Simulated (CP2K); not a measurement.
**PBE/TZV2P-MOLOPT-PBE-GTH (core potential) run of HfHCl3O (SMILES Cl[Hf](Cl)(Cl)O)**

Aim: the energy change on altering one bond length of HfHCl3O at PBE/TZV2P-MOLOPT-PBE-GTH (core potential), from 2 runs. 

The results are computed with CP2K 2026.2.

## (1) Starting point

HfHCl3O: 6 atoms, total charge 0, spin state singlet. SMILES: `Cl[Hf](Cl)(Cl)O`. The coordinates come from a PBE0-D4/def2-TZVP relaxation.

Bond lengths: Cl1–Hf2 2.337 Å, Hf2–Cl3 2.337 Å, Hf2–Cl4 2.337 Å, Hf2–O5 1.881 Å, O5–H6 0.953 Å. Angles: Cl1–Hf2–Cl3 109.7°, Cl1–Hf2–Cl4 109.7°, Cl1–Hf2–O5 109.2°, Cl3–Hf2–Cl4 109.7°, Cl3–Hf2–O5 109.2°, Cl4–Hf2–O5 109.2°, Hf2–O5–H6 179.9°.

## (2) A single-point energy at PBE/TZV2P-MOLOPT-PBE-GTH (core potential)

Contents of calc.inp:

```
&GLOBAL
  PROJECT calc
  RUN_TYPE ENERGY
  PRINT_LEVEL MEDIUM
&END GLOBAL

&FORCE_EVAL
  METHOD Quickstep
  &DFT
    BASIS_SET_FILE_NAME BASIS_MOLOPT_UZH
    POTENTIAL_FILE_NAME POTENTIAL_UZH
    CHARGE 0
    MULTIPLICITY 1
    &QS
      METHOD GPW
      EPS_DEFAULT 1.0E-10
    &END QS
    &MGRID
      CUTOFF 400
      REL_CUTOFF 50
      NGRIDS 4
    &END MGRID
    &POISSON
      PERIODIC NONE
      POISSON_SOLVER MULTIPOLE
    &END POISSON
    &SCF
      SCF_GUESS ATOMIC
      EPS_SCF 1.0E-06
      MAX_SCF 40
      &OT ON
        MINIMIZER DIIS
        PRECONDITIONER FULL_ALL
      &END OT
      &OUTER_SCF
        EPS_SCF 1.0E-06
        MAX_SCF 8
      &END OUTER_SCF
    &END SCF
    &XC
      &XC_FUNCTIONAL PBE
      &END XC_FUNCTIONAL
    &END XC
    &PRINT
      &MOMENTS
        PERIODIC F
        REFERENCE COM
        MAX_MOMENT 1
      &END MOMENTS
      &MO_CUBES
        NLUMO 3
        NHOMO -1
        WRITE_CUBE F
      &END MO_CUBES
      &HIRSHFELD OFF
      &END HIRSHFELD
    &END PRINT
  &END DFT
  &SUBSYS
    &CELL
      ABC [angstrom] 10.4 11.1 10.5
      PERIODIC NONE
    &END CELL
    &COORD
      UNIT bohr
      Cl     1.6568363    -0.1909568    -4.4154585
      Hf    -0.0431802    -0.6623679    -0.3671927
      Cl    -4.2752786    -1.8884978    -0.6608939
      Cl     2.2411963    -3.7134819     1.8627786
      O      0.1588504     2.4415073     1.3551415
      H      0.2615759     4.0138161     2.2256060
    &END COORD
    &TOPOLOGY
      &CENTER_COORDINATES
      &END CENTER_COORDINATES
    &END TOPOLOGY
    &KIND Cl
      BASIS_SET TZV2P-MOLOPT-PBE-GTH-q7
      POTENTIAL GTH-PBE-q7
    &END KIND
    &KIND Hf
      BASIS_SET TZV2P-MOLOPT-PBE-GTH-q12
      POTENTIAL GTH-PBE-q12
    &END KIND
    &KIND O
      BASIS_SET TZV2P-MOLOPT-PBE-GTH-q6
      POTENTIAL GTH-PBE-q6
    &END KIND
    &KIND H
      BASIS_SET TZV2P-MOLOPT-PBE-GTH-q1
      POTENTIAL GTH-PBE-q1
    &END KIND
  &END SUBSYS
&END FORCE_EVAL
```

Started as:

```
OMP_NUM_THREADS=1 cp2k.psmp calc.inp > calc.out
```

Log:

```text
CP2K| version string:                                       CP2K version 2026.2
 CP2K| Input file name                                                  calc.inp

 GLOBAL| Basis set file name                                    BASIS_MOLOPT_UZH
 GLOBAL| Potential file name                                       POTENTIAL_UZH
 GLOBAL| Coordinate file name                                      __STD_INPUT__
 GLOBAL| Method name                                                        CP2K
 GLOBAL| Project name                                                       calc
 GLOBAL| Run type                                                         ENERGY
 GLOBAL| FFT library                                                       FFTW3
 GLOBAL| Diagonalization library                                       ScaLAPACK
 GLOBAL| Global print level                                               MEDIUM
 GLOBAL| Total number of message passing processes                             1
 GLOBAL| Number of threads for this process                                    1
 GLOBAL| CPU model name                     Intel(R) Xeon(R) Processor @ 2.70GHz

 CELL| Volume [angstrom^3]:                                          1212.120000
 CELL| Vector a [angstrom]:      10.400     0.000     0.000   |a| =    10.400000
 CELL| Vector b [angstrom]:       0.000    11.100     0.000   |b| =    11.100000
 CELL| Vector c [angstrom]:       0.000     0.000    10.500   |c| =    10.500000
 CELL| Angle (b,c), alpha [degree]:                                    90.000000
 CELL| Angle (a,c), beta  [degree]:                                    90.000000
 CELL| Angle (a,b), gamma [degree]:                                    90.000000
 CELL| Numerically orthorhombic:                                             YES
 CELL| Periodicity                                                          NONE

 GENERATE|  Preliminary Number of Bonds generated:                             0
 GENERATE|  Achieved consistency in connectivity generation.

 PW_GRID| Information for grid number                                          1
 PW_GRID| Cutoff [a.u.]                                                     25.8
 PW_GRID| spherical cutoff:                                                   NO
 PW_GRID|   Bounds   1              0      49                Points:          50
 PW_GRID|   Bounds   2              0      49                Points:          50
 PW_GRID|   Bounds   3              0      49                Points:          50
 PW_GRID| Volume element (a.u.^3)  0.6544E-01     Volume (a.u.^3)      8179.7913
 PW_GRID| Grid span                                                    HALFSPACE

 DFT| Spin restricted Kohn-Sham (RKS) calculation                            RKS
 DFT| Multiplicity                                                             1
 DFT| Number of spin states                                                    1
 DFT| Charge                                                                   0
 DFT| Self-interaction correction (SIC)                                       NO
 DFT| Cutoffs: density                                              1.000000E-10
 DFT|          gradient                                             1.000000E-10
 DFT|          tau                                                  1.000000E-10
 DFT|          cutoff_smoothing_range                               0.000000E+00
 DFT| XC density smoothing                                                  NONE
 DFT| XC derivatives                                                          PW

 FUNCTIONAL| PBE:

 QS| Method:                                                                 GPW
 QS| Density plane wave grid type                        NON-SPHERICAL FULLSPACE
 QS| Number of grid levels:                                                    4
 QS| Density cutoff [a.u.]:                                                200.0
 QS| Multi grid cutoff [a.u.]: 1) grid level                               200.0
 QS|                           2) grid level                                66.7
 QS|                           3) grid level                                22.2
 QS|                           4) grid level                                 7.4
 QS| Grid level progression factor:                                          3.0
 QS| Relative density cutoff [a.u.]:                                        25.0
 QS| Interaction thresholds: eps_pgf_orb:                                1.0E-05
 QS|                         eps_filter_matrix:                          0.0E+00
 QS|                         eps_core_charge:                            1.0E-12
 QS|                         eps_rho_gspace:                             1.0E-10
 QS|                         eps_rho_rspace:                             1.0E-10
 QS|                         eps_gvg_rspace:                             1.0E-05
 QS|                         eps_ppl:                                    1.0E-02
 QS|                         eps_ppnl:                                   1.0E-07

 ATOMIC KIND INFORMATION

  1. Atomic kind: Cl                                    Number of atoms:       3

     Orbital Basis Set                                   TZV2P-MOLOPT-PBE-GTH-q7

       Number of orbital shell sets:                                           1
       Number of orbital shells:                                               9
       Number of primitive Cartesian functions:                                4
[... 163 lines left out ...]
  Decoupling Energy:                                               0.0044231729
[... 3 lines left out ...]
  Decoupling Energy:                                               0.0009129783
[... 3 lines left out ...]
  Decoupling Energy:                                               0.0002626779
[... 3 lines left out ...]
  Decoupling Energy:                                               0.0001952872
[... 3 lines left out ...]
  Decoupling Energy:                                               0.0001004187
[... 3 lines left out ...]
  Decoupling Energy:                                               0.0001166400
[... 3 lines left out ...]
  Decoupling Energy:                                               0.0001159746
[... 3 lines left out ...]
  Decoupling Energy:                                               0.0001168149
[... 3 lines left out ...]
  Decoupling Energy:                                               0.0001155451
[... 3 lines left out ...]
  Decoupling Energy:                                               0.0001158040
[... 3 lines left out ...]
  Decoupling Energy:                                               0.0001161531
[... 3 lines left out ...]
  Decoupling Energy:                                               0.0001165683
[... 3 lines left out ...]
  Decoupling Energy:                                               0.0001163087
[... 3 lines left out ...]
  Decoupling Energy:                                               0.0001163258
[... 3 lines left out ...]
  Decoupling Energy:                                               0.0001163935
[... 3 lines left out ...]
  Decoupling Energy:                                               0.0001164204
[... 3 lines left out ...]
  Decoupling Energy:                                               0.0001163882
[... 3 lines left out ...]
  Decoupling Energy:                                               0.0001163790
[... 3 lines left out ...]
  Decoupling Energy:                                               0.0001163873
[... 3 lines left out ...]
  Decoupling Energy:                                               0.0001163938
[... 13 lines left out ...]
  Core Hamiltonian energy:                                     50.77066628331836
[... 1 line left out ...]
  Exchange-correlation energy:                                -18.66469074578748
[... 1 line left out ...]
  Total energy:                                              -111.12753229319242

  outer SCF iter =    1 RMS gradient =   0.19E-05 energy =       -111.1275322932

  ----------------------------------- OT ---------------------------------------
  Minimizer      : DIIS                : direct inversion
                                         in the iterative subspace
                                         using   7 DIIS vectors
                                         safer DIIS on
  Preconditioner : FULL_ALL            : diagonalization, state selective
  Precond_solver : DEFAULT
  stepsize       :    0.15000000                  energy_gap     :    0.08000000
  eps_taylor     :   0.10000E-15                  max_taylor     :             4
  ----------------------------------- OT ---------------------------------------

  Step     Update method      Time    Convergence         Total energy    Change
  ------------------------------------------------------------------------------
  Decoupling Energy:                                               0.0001163787
     1 OT DIIS     0.15E+00    7.6     0.00000197      -111.1275322948 -1.66E-09
  Decoupling Energy:                                               0.0001163750
     2 OT DIIS     0.15E+00    4.4     0.00000122      -111.1275322960 -1.12E-09
  Decoupling Energy:                                               0.0001163754
     3 OT DIIS     0.15E+00    4.6     0.00000084      -111.1275322962 -2.02E-10

  *** SCF run converged in     3 steps ***

  Electronic density on regular grids:        -39.9999999982        0.0000000018
  Core density on regular grids:               39.9999999965       -0.0000000035
  Total charge density on r-space grids:       -0.0000000017
  Total charge density g-space grids:          -0.0000000017

  Overlap energy of the core charge distribution:               0.00000018048045
  Self energy of the core charge distribution:               -216.45644071667940
  Core Hamiltonian energy:                                     50.77062467798673
  Hartree energy:                                              73.22296637326468
  Exchange-correlation energy:                                -18.66468281122765

  Total energy:                                              -111.12753229617518

  outer SCF iter =    2 RMS gradient =   0.84E-06 energy =       -111.1275322962
  outer SCF loop converged in   2 iterations or   43 steps

 !-----------------------------------------------------------------------------!
                     Mulliken Population Analysis

 #  Atom  Element  Kind  Atomic population                           Net charge
       1     Cl       1          7.400560                             -0.400560
       2     Hf       2         10.406411                              1.593589
       3     Cl       1          7.398025                             -0.398025
       4     Cl       1          7.402915                             -0.402915
       5     O        3          6.555265                             -0.555265
       6     H        4          0.836824                              0.163176
 # Total charge                             40.000000                  0.000000

 !-----------------------------------------------------------------------------!

 ELECTRIC/MAGNETIC MOMENTS
  Reference Point [Bohr]             10.78306979      9.40858055     10.50068925
  Charges
    Electronic=    -40.00000000    Core=    40.00000000    Total=     0.00000000
  Dipoles are based on the traditional operator.
  Dipole moment [Debye]
    X=  0.1476871E+00 Y=  0.2484479E+01 Z=  0.1361329E+01  Total=      2.8368408

  Eigenvalues of the occupied subspace spin            1
 ---------------------------------------------
      -2.47272411     -1.36084071     -1.35322362     -1.35316623
      -0.92297214     -0.75048889     -0.74308196     -0.74265351
      -0.49800713     -0.35793452     -0.34757427     -0.34736930
      -0.33446297     -0.33425196     -0.31472570     -0.31446844
      -0.31132874     -0.29520616     -0.29488252     -0.29147281
 Fermi Energy [eV] :   -7.931378

  Using OT eigensolver for additional unoccupied orbitals spin            1
  Lowest Eigenvalues of the unoccupied subspace spin            1
 -----------------------------------------------------
 WARNING : did not converge in ot_eigensolver
 number of iterations          299  exceeded maximum
 current gradient / target gradient   1.7827128272453047E-003  /    1.0000000000000001E-005
      -0.08328731     -0.08292180     -0.05602554

 HOMO - LUMO gap [eV] :    5.665015

 ENERGY| Total FORCE_EVAL ( QS ) energy [hartree]           -111.127532296175175

 MEMORY| Estimated peak process memory [MiB]                                 917

 -------------------------------------------------------------------------------
 ----                             MULTIGRID INFO                            ----
 -------------------------------------------------------------------------------
 count for grid        1:          48159          cutoff [a.u.]          200.00
 count for grid        2:          41863          cutoff [a.u.]           66.67
 count for grid        3:          20303          cutoff [a.u.]           22.22
 count for grid        4:           7697          cutoff [a.u.]            7.41
 total gridlevel count  :         118022

 -------------------------------------------------------------------------------
 -                                                                             -
 -                                T I M I N G                                  -
 -                                                                             -
 -------------------------------------------------------------------------------
 SUBROUTINE                       CALLS  ASD         SELF TIME        TOTAL TIME
                                MAXIMUM       AVERAGE  MAXIMUM  AVERAGE  MAXIMUM
 CP2K                                 1  1.0    0.056    0.056  137.864  137.864
 qs_energies                          1  2.0    0.000    0.000  137.093  137.093
 scf_env_do_scf                       1  3.0    0.000    0.000  134.103  134.103
 scf_env_do_scf_inner_loop           43  4.0    0.007    0.007  128.127  128.127
 qs_ks_update_qs_env                 45  5.0    0.001    0.001  113.090  113.090
 rebuild_ks_matrix                   43  6.0    0.000    0.000  113.079  113.079
 qs_ks_build_kohn_sham_matrix        43  7.0    0.016    0.016  113.079  113.079
 qs_vxc_create                       43  8.0    0.003    0.003   83.824   83.824
 xc_vxc_pw_create                    43  9.0    1.162    1.162   83.821   83.821
 fft_wrap_pw1pw2                    737 10.3    0.031    0.031   81.030   81.030
 fft_wrap_pw1pw2_200                476 11.8    6.354    6.354   78.414   78.414
 xc_pw_derive                       258 11.0    0.009    0.009   50.768   50.768
 xc_rho_set_and_dset_create          43 10.0    1.156    1.156   44.990   44.990
 xc_pw_divergence                    43 10.0    0.005    0.005   36.832   36.832
 fft3d_s                            738 12.3   31.322   31.322   31.338   31.338
 -------------------------------------------------------------------------------

 -------------------------------------------------------------------------------
```

Run time: 2.3 min. Hardware: 1 thread of Intel Xeon at 2.70GHz, shared host; peak memory 0.92 GiB.

[end of part 1 of 2]
